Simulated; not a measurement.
## C2H7BOS, SMILES BSCOC: energies of removing a hydrogen, step by step

With the program, Python API.

Interactive session:
```pycon
>>> import dft as az
>>> def energy(molecule, charge=0, unpaired=0):
...     calc = (
...         molecule.calculation()
...         .basis(gaussian="def2-TZVP")
...         .functional("cam_b3lyp")
...     )
...     if charge:
...         calc = calc.charge(charge)
...     if unpaired:
...         calc = calc.spin("collinear", total=unpaired)
...     report = calc.run().report
...     if report["published_state_doubts"]:
...         print("  doubts:", report["published_state_doubts"])
...     return report["free_energy_ev"]
...
>>> def without(molecule, index):
...     rest = az.Crystal.molecule()
...     for i, site in enumerate(molecule.cartesian_sites):
...         if i != index:
...             rest = rest.atom(site.symbol, site.position_ang)
...     return rest
...
>>> geometry_ang = [
...     ("B", (-0.3157, 2.1494, 1.6765)),
...     ("S", (-1.3957, 0.6647, 1.2482)),
...     ("C", (-0.201, -0.0111, 0.0718)),
...     ("O", (-0.5932, -1.2158, -0.4334)),
...     ("C", (0.2704, -1.7761, -1.3519)),
...     ("H", (0.4088, 2.1762, 2.5556)),
...     ("H", (-0.4565, 3.1808, 1.0269)),
...     ("H", (0.824, -0.1664, 0.6293)),
...     ("H", (-0.0074, 0.7428, -0.6917)),
...     ("H", (0.4374, -1.0871, -2.1754)),
...     ("H", (1.2225, -1.9981, -0.807)),
...     ("H", (-0.1169, -2.7143, -1.7149)),
... ]
>>> c2h7bos = az.Crystal.molecule()
>>> for symbol, xyz in geometry_ang:
...     c2h7bos = c2h7bos.atom(symbol, xyz)
...
>>> whole = energy(c2h7bos, 0)
>>> hydrogen = energy(az.Crystal.molecule().atom("H", (0, 0, 0)), 0, 1)
>>> print(f"E(molecule) = {whole:.5f} eV, E(H) = {hydrogen:.5f} eV")
E(molecule) = -15745.30006 eV, E(H) = -13.57334 eV
>>> for index in [6, 8, 11]:
...     radical = energy(without(c2h7bos, index), 0, 1)
...     print(f"H{index}: homolysis {23.060548 * (radical + hydrogen - whole):.1f} kcal/mol")
...
H6: homolysis 105.1 kcal/mol
H8: homolysis 97.5 kcal/mol
H11: homolysis 114.7 kcal/mol
```

Reading the output:
- Total energies depend on the basis set; only differences at equal settings carry meaning.
- The geometry is a force-field or estimated start, not a minimum of this method, and the basis set is short of its limit. All parts are taken at fixed geometry, without zero-point energy.
- Finished in 76 s on 1 thread of Arm Neoverse V1, with other jobs on the host, peak memory 0.68 GiB.
